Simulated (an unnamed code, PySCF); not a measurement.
**Eu(NC)2: plane waves, with and without spin–orbit coupling**

Aim: solve Eu(NC)2 in a box with plane waves and see what spin–orbit coupling and a Hubbard U change. It is a constructed species; whether it can be made isn't addressed.

The runs use the unnamed code; DFT PBE, plane waves, PAW, molecule in a box with 9 Å of vacuum.

2 further runs of the same task are left out: 2 for a known fault of the program.

### 1 Where the work starts

5 atoms, charge 0, spin multiplicity 1.

Bond lengths: Eu1–N2 2.477 Å, Eu1–C3 2.732 Å, Eu1–N4 2.477 Å, Eu1–C5 2.732 Å, N2–C3 1.192 Å, N4–C5 1.192 Å. Angles: N2–Eu1–C3 25.9°, N2–Eu1–N4 135.1°, N2–Eu1–C5 161.0°, C3–Eu1–N4 161.0°, C3–Eu1–C5 173.1°, N4–Eu1–C5 25.9°, Eu1–N2–C3 89.1°, Eu1–C3–N2 65.0°, Eu1–N4–C5 89.1°, Eu1–C5–N4 65.0°.

Geometry (Å):

```
Eu    0.0386   -0.2479    0.0000
N    -0.1069    0.6859    2.2896
C     0.0638   -0.4097    2.7270
N    -0.1069    0.6859   -2.2896
C     0.0638   -0.4097   -2.7270
```

Formal oxidation states: Eu +2. Each metal's 7 4f electrons lie in its core potential, so multiplicities, spins and levels count the valence alone. In the runs below they are in the valence, and the state is a octet. An earlier session relaxed this geometry at PBE, Eu lcecp-0-SVP with ECP53, N def2-SVP, C def2-SVP (singlet, point group C2v).

### 2 Scalar-relativistic

input.yaml reads:

```yaml
crystal:
  lattice:
    - [9.17, 0.0, 0.0]
    - [0.0, 10.1, 0.0]
    - [0.0, 0.0, 14.45]
  atoms:
    - { symbol: Eu, position: [0.50659651, 0.46156238, 0.50013633], spin: 7.0 }
    - { symbol: "N", position: [0.49073064, 0.55402079, 0.65858685] }
    - { symbol: C, position: [0.50934569, 0.44554455, 0.68885398] }
    - { symbol: "N", position: [0.49073064, 0.55402079, 0.34168581] }
    - { symbol: C, position: [0.50934569, 0.44554455, 0.31141869] }
basis:
  ecutwfc: 420
  ecutrho_ratio: 4
kpoints:
  mp_grid: { grid: [1, 1, 1] }
hamiltonian:
  xc: pbe
scf:
  occupations: { method: gaussian, width: 0.01 }
output:
  forces: true
  eigenvalues: true
  populations: true
  hubbard: { sites: [{ species: Eu, l: f }] }
magnetization:
  spin_polarized: true
```

The run is started by

```sh
$ dft run input.yaml --threads 2 --pin off --max-ram 5120MiB --backend cpu --events-out ev --progress --plain --runs-dir out
```

The program printed:

```text
Warning: crystal.symmetry: left for the order of Eu's open 4f shell — unitary ops 2 → 1 (the run's iterations solve that shell at the Γ point alone, where a group saves them nothing, and its lowest order is sought among those that keep no operation: nothing is wrong with the run, but its result does not have the whole symmetry of the cell. A relaxation that reads its state is made as that stands; a phonon run, and another relaxation or dynamics that doesn't go on from its input's single point (magnetization.spin_polarized), keeps its input's symmetry and loses the order: type crystal.symmetry.detect: false there, as far as it allows that. To keep the whole group here type crystal.symmetry.detect: true: the run then seeks the lowest of the orders that the group keeps, and can end higher)
Warning: RAYON_NUM_THREADS=2 ignored (pool sized by the plan → 2); use --threads N
Eu: projections on atomic orbitals take those of the free atom [Kr 4d10] 4f7 5s2 5p6 5d0 6s2, of charge +0.00 (hamiltonian.pseudopotentials.projection_atoms); the dataset's partial waves leave at most 1.0e-3 of an orbital's norm unspanned inside its sphere
Engine: dft, aarch64-unknown-linux-gnu
Pseudopotentials: kind: paw
Pseudopotential: Eu, paw, valence charge 17, recommended cutoff 420 eV (normal), Eu.paw
Pseudopotential: N, paw, valence charge 5, recommended cutoff 420 eV (normal), N.paw
Pseudopotential: C, paw, valence charge 4, recommended cutoff 420 eV (normal), C.paw
Functional definition: PBE
  parameter kappa = 0.804
  parameter beta = 0.06672455060314922
  exchange = pbe_x(kappa = kappa, mu = beta*pi^2/3)
  correlation = pbe_c(beta = beta)
Crystal: 5 atoms, lattice volume = 1338.316 Å³
Basis set: ecut = 420 eV, 26151 PW (Γ), exchange–correlation on 128×144×200 points (8 copies of the dense FFT grid, shifted against one another)
Bands: 26, of which v1, the nominal top of the filled ones, is band 18 counted from 1 (17 counted from 0)
Symmetry: 1 space group operations
k-points: 1
Non-local potential: Eu, projectors of the file, l = 0: 3, l = 1: 2, l = 2: 2, l = 3: 3
Non-local potential: N, projectors of the file, l = 0: 2, l = 1: 2, l = 2: 1
Non-local potential: C, projectors of the file, l = 0: 2, l = 1: 2, l = 2: 1
PAW form: soft (Blöchl's): semilocal exchange-correlation on the pseudo side does not see the compensation charge
PAW one-centre angular grid: Eu, 590 points (default); XC on 64 Gauss nodes
PAW one-centre angular grid: N, 110 points (default); XC on 64 Gauss nodes
PAW one-centre angular grid: C, 110 points (default); XC on 64 Gauss nodes
Initial density: superposition of atomic densities (neutral atoms: chi_scale 0, normalization atom)
Starting moments: Σ|m| = 7 μB on 1 of 5 sites
Initial wavefunctions: pseudopotential atomic-orbital guess
Functional: x = pbe(κ = 0.804, μ = 0.2195149727645171), c = pbe(β = 0.06672455060314922)
SCF iter   1: F=—  HF=-10038.937825 eV  |F-HF|=—  |Δ(HF+E_count)|=         —  Δρ=1.85e-2 (↑1.85e-2 ↓1.56e-2)  dr2=1.96e1  dr2_m=4.83e-1  M=7.000 μB ∫|m|=7.004 μB  β_m=0.30  ethr=3.10e-3  ⟨swp⟩=7.0  Hψ=254  notcnv=0
Mixer restart at iter 1: flushing history
preconditioner: auto → Resta (q_TF=auto, 1.486 Å⁻¹)  ε∞=1.4  [insulator: Δε(μ)=0.014 eV  Ē_g=7.928 eV  σ=0.010 eV  W_gap=0.69  n_scr=78 (ndim 8)  ℏωp=4.9 eV  f_vac=0.801  D(μ)=70.51/eV (n_scr^D=662)  ε∞_Penn≈1.4  vacuum switching on, ρ_ref=4.6e-3 e/Å³]
spin=Collinear: Resta preconditioning applied to the charge; magnetization (m = ρ↑ − ρ↓) channel mixes plain (no charge-response kernel on spin).
SCF iter   2: F=—  HF=-10033.092633 eV  |F-HF|=—  |Δ(HF+E_count)|=    5.85e0  Δρ=1.15e-2 (↑1.15e-2 ↓7.92e-3)  dr2=3.48e0  dr2_m=3.92e-1  M=7.000 μB ∫|m|=7.046 μB  β_m=0.38  ethr=3.10e-3  ⟨swp⟩=4.5  Hψ=152  notcnv=0  defer=3
SCF iter   3: F=—  HF=-10033.238176 eV  |F-HF|=—  |Δ(HF+E_count)|=   1.46e-1  Δρ=4.73e-3 (↑4.73e-3 ↓3.90e-3)  dr2=6.66e-1  dr2_m=6.76e-2  M=7.000 μB ∫|m|=7.079 μB  β_m=0.39  ethr=3.10e-3  ⟨swp⟩=4.0  Hψ=129  notcnv=0  defer=3
SCF iter   4: F=—  HF=-10033.405167 eV  |F-HF|=—  |Δ(HF+E_count)|=   1.67e-1  Δρ=3.74e-3 (↑3.74e-3 ↓2.14e-3)  dr2=1.81e-1  dr2_m=5.15e-2  M=7.000 μB ∫|m|=7.082 μB  β_m=0.52  ethr=1.90e-3  ⟨swp⟩=6.5  Hψ=123  notcnv=0  defer=1
SCF iter   5: F=—  HF=-10033.787876 eV  |F-HF|=—  |Δ(HF+E_count)|=   3.83e-1  Δρ=3.13e-3 (↑3.13e-3 ↓5.50e-4)  dr2=1.09e-1  dr2_m=3.53e-2  M=7.000 μB ∫|m|=7.073 μB  β_m=0.60  ethr=5.16e-4  ⟨swp⟩=5.5  Hψ=133  notcnv=0  defer=1
SCF iter   6: F=—  HF=-10034.059222 eV  |F-HF|=—  |Δ(HF+E_count)|=   2.71e-1  Δρ=1.32e-3 (↑1.32e-3 ↓5.41e-4)  dr2=1.92e-2  dr2_m=5.56e-3  M=7.000 μB ∫|m|=7.061 μB  β_m=0.66  ethr=3.12e-4  ⟨swp⟩=6.5  Hψ=147  notcnv=0  defer=6
SCF iter   7: F=—  HF=-10034.109099 eV  |F-HF|=—  |Δ(HF+E_count)|=   4.99e-2  Δρ=6.46e-4 (↑6.46e-4 ↓1.92e-4)  dr2=1.80e-3  dr2_m=1.60e-3  M=7.000 μB ∫|m|=7.062 μB  β_m=0.75  ethr=5.49e-5  ⟨swp⟩=4.0  Hψ=127  notcnv=0  defer=6
SCF iter   8: F=—  HF=-10034.114489 eV  |F-HF|=—  |Δ(HF+E_count)|=   5.39e-3  Δρ=1.60e-4 (↑1.60e-4 ↓1.12e-4)  dr2=8.32e-4  dr2_m=5.92e-5  M=7.000 μB ∫|m|=7.063 μB  β_m=0.73  ethr=5.14e-6  ⟨swp⟩=6.0  Hψ=128  notcnv=0  defer=6
SCF iter   9: F=—  HF=-10034.114535 eV  |F-HF|=—  |Δ(HF+E_count)|=   4.67e-5  Δρ=1.22e-4 (↑1.22e-4 ↓5.66e-5)  dr2=3.38e-4  dr2_m=4.05e-5  M=7.000 μB ∫|m|=7.063 μB  β_m=0.63  ethr=2.38e-6  ⟨swp⟩=3.5  Hψ=112  notcnv=0  defer=6
SCF iter  10: F=—  HF=-10034.114574 eV  |F-HF|=—  |Δ(HF+E_count)|=   3.89e-5  Δρ=2.83e-5 (↑2.83e-5 ↓1.07e-5)  dr2=9.62e-6  dr2_m=2.75e-6  M=7.000 μB ∫|m|=7.063 μB  β_m=0.66  ethr=9.66e-7  ⟨swp⟩=5.5  Hψ=111  notcnv=0  defer=5
SCF iter  11: F=—  HF=-10034.116444 eV  |F-HF|=—  |Δ(HF+E_count)|=   1.87e-3  Δρ=1.16e-5 (↑1.16e-5 ↓5.13e-6)  dr2=1.45e-6  dr2_m=5.36e-7  M=7.000 μB ∫|m|=7.063 μB  β_m=0.63  ethr=2.75e-8  ⟨swp⟩=2.0  Hψ=99  notcnv=0  defer=5
SCF iter  12: F=—  HF=-10034.116444 eV  |F-HF|=—  |Δ(HF+E_count)|=   5.31e-7  Δρ=8.62e-6 (↑8.62e-6 ↓3.89e-6)  dr2=1.50e-6  dr2_m=1.98e-7  M=7.000 μB ∫|m|=7.063 μB  β_m=0.50  ethr=4.13e-9  ⟨swp⟩=2.0  Hψ=85  notcnv=0  defer=5
SCF iter  13: F=—  HF=-10034.116445 eV  |F-HF|=—  |Δ(HF+E_count)|=   1.52e-7  Δρ=2.84e-6 (↑2.84e-6 ↓1.32e-6)  dr2=7.28e-8  dr2_m=3.04e-8  M=7.000 μB ∫|m|=7.063 μB  β_m=0.60  ethr=4.13e-9  ⟨swp⟩=2.5  Hψ=79  notcnv=0  defer=5
SCF iter  14: F=-10034.116445 eV  HF=-10034.116445 eV  |F-HF|=4.66e-9  |Δ(HF+E_count)|=   4.95e-8  Δρ=7.19e-7 (↑7.16e-7 ↓7.19e-7)  dr2=1.15e-8  dr2_m=3.43e-9  M=7.000 μB ∫|m|=7.063 μB  ethr=2.08e-10  ⟨swp⟩=15.5  Hψ=449  notcnv=0
SCF 1 converged in 14 iterations: F = -10034.116445 eV  dr2 = 1.15e-8
iteration 14: the least curvature of the free energy that was read at this close is 0.853 (0.853 in the run's own bands): not negative
SCF converged after 14 iterations
Magnetization: 7.0000 μB (21.0000 up, 14.0000 down)
Absolute magnetization: 7.0634 μB (∫|ρ↑−ρ↓|, with the PAW one-centre terms)
Spin contamination: 0.0063 ħ² per cell (⟨S²⟩ above its minimum at these occupations)
Per-site moments (μB) at R_I (Å): [(6.739830629022107, 1.0217617275518653), (-0.004720352552560031, 0.49168607947173976), (-0.001375348558741923, 0.49168607947173976), (-0.004720701151342065, 0.4916860794717399), (-0.0013749397537986998, 0.4916860794717399)]
Free energy (F): -10034.116445 eV
Harris-Foulkes:  -10034.116445 eV  (|F-HF|=4.66e-9)
Internal energy: -10034.116445 eV  (E = F + TS)
E sigma→0 (E₀):  -10034.116445 eV
Fermi energy:    -3.347261 eV
--- Per-component energies (eV) ---
  E_band       = -468.873144
  E_kinetic    = 768.158617
  E_local      = -7881.609405  (includes V_loc(G=0)·N_el)
  E_nonlocal   = 636.097009
  E_hartree    = 3375.002288
  E_xc         = -383.739411
  E_vxc        = -460.878014  (∫ρ·V_xc dr)
  E_paw        = -6845.919184  (= ΣΔE_a)
  E_vpaw       = -280.648127  (= ΣTr[D̂ρ^β])
  E_aug_tail   = 0.000203  (compensation charges beyond the density's cutoff)
  E_ewald      = 297.893438
  E_smearing   = -0.000000  (= −TS)
  E_closure    = -0.000000  (closes the sum)
  Σ components = -10034.116445   (vs F -10034.116445, Δ=0.00e0)
--- Forces (eV/Å), atoms counted from 1 ---
  atom   1  Eu    -0.01479227     0.10802748    -0.00002574
  atom   2  N      0.10575491    -0.68966261    -0.05046324
  atom   3  C     -0.09829522     0.63557831    -0.39664424
  atom   4  N      0.10574212    -0.68958262     0.05050930
  atom   5  C     -0.09830311     0.63562766     0.39667644
  max |Σ_I F_I| component: 1.06e-4 eV/Å
--- Band table (eV) ---
  k-point 0 ↑: bands = ["-45.7674", "-24.7610", "-24.7208", "-24.6724", "-21.4194", "-21.0627", "-9.7226", "-9.6017", "-8.3686", "-7.6888", "-7.5972", "-7.5723", "-6.1465", "-6.0700", "-4.2655", "-4.2653", "-4.1665", "-4.1510", "-4.0990", "-4.0652", "-4.0050", "-2.6895", "-1.9620", "-1.9425", "-1.7459", "-0.9530"]
  k-point 0 ↓: bands = ["-42.6187", "-22.8081", "-22.4310", "-22.4275", "-21.3752", "-20.5712", "-9.7045", "-9.5794", "-8.2768", "-7.6707", "-7.5545", "-7.4696", "-6.1348", "-6.0626", "-2.2242", "-1.4712", "-1.2875", "-1.0059", "-0.4167", "-0.1838", "0.1338", "0.1718", "0.2525", "0.3863", "0.4112", "0.4727"]
--- Löwdin populations: 5 sites ---
  site symbol       q [e]    m [muB]
     0     Eu     15.9178     7.0026
     1      N      5.2763    -0.0067
     2      C      4.1222     0.0011
     3      N      5.2763    -0.0067
     4      C      4.1221     0.0011
  spilling = 0.008153 (of n_electrons = 35.000000)
--- Occupation matrices: 1 shell (Löwdin-built; ε = 2.00e-2, provisional) ---
  Eu0 f_4F: site group Cs (m)
  Eu0 f_4F up     Tr n = 6.9801  λ = 0.988 0.997 0.999 0.999 0.999 0.999 0.999  [7× z3 0.14 A'(0.57)]
  Eu0 f_4F dn     Tr n = 0.0251  λ = 0.000 0.000 0.001 0.002 0.005 0.007 0.010  [7× z3 0.14 A'(0.57)]
  Tr n, λ and their labels are of the post-hoc stabiliser average; stabiliser: 2 of 4 elements of G0×{1,Θ} (closed), max defect 1.5e-7 at τ = 4.2e-3
```

Run time: 19 s. Hardware: 2 threads of Arm Neoverse N1, shared host; peak memory 1 GiB.

Levels from the highest filled one (eV). Filled: -2.13, -2.07, -2.06, -0.26, -0.26, -0.16, -0.15, -0.09, -0.06, 0.00. Empty: 1.32, 1.78, 2.04, 2.06, 2.26, 2.53, 2.72, 3.00.

The f shell of Eu1 holds 7.01 electrons.

(Continued in part 2 of 4.)
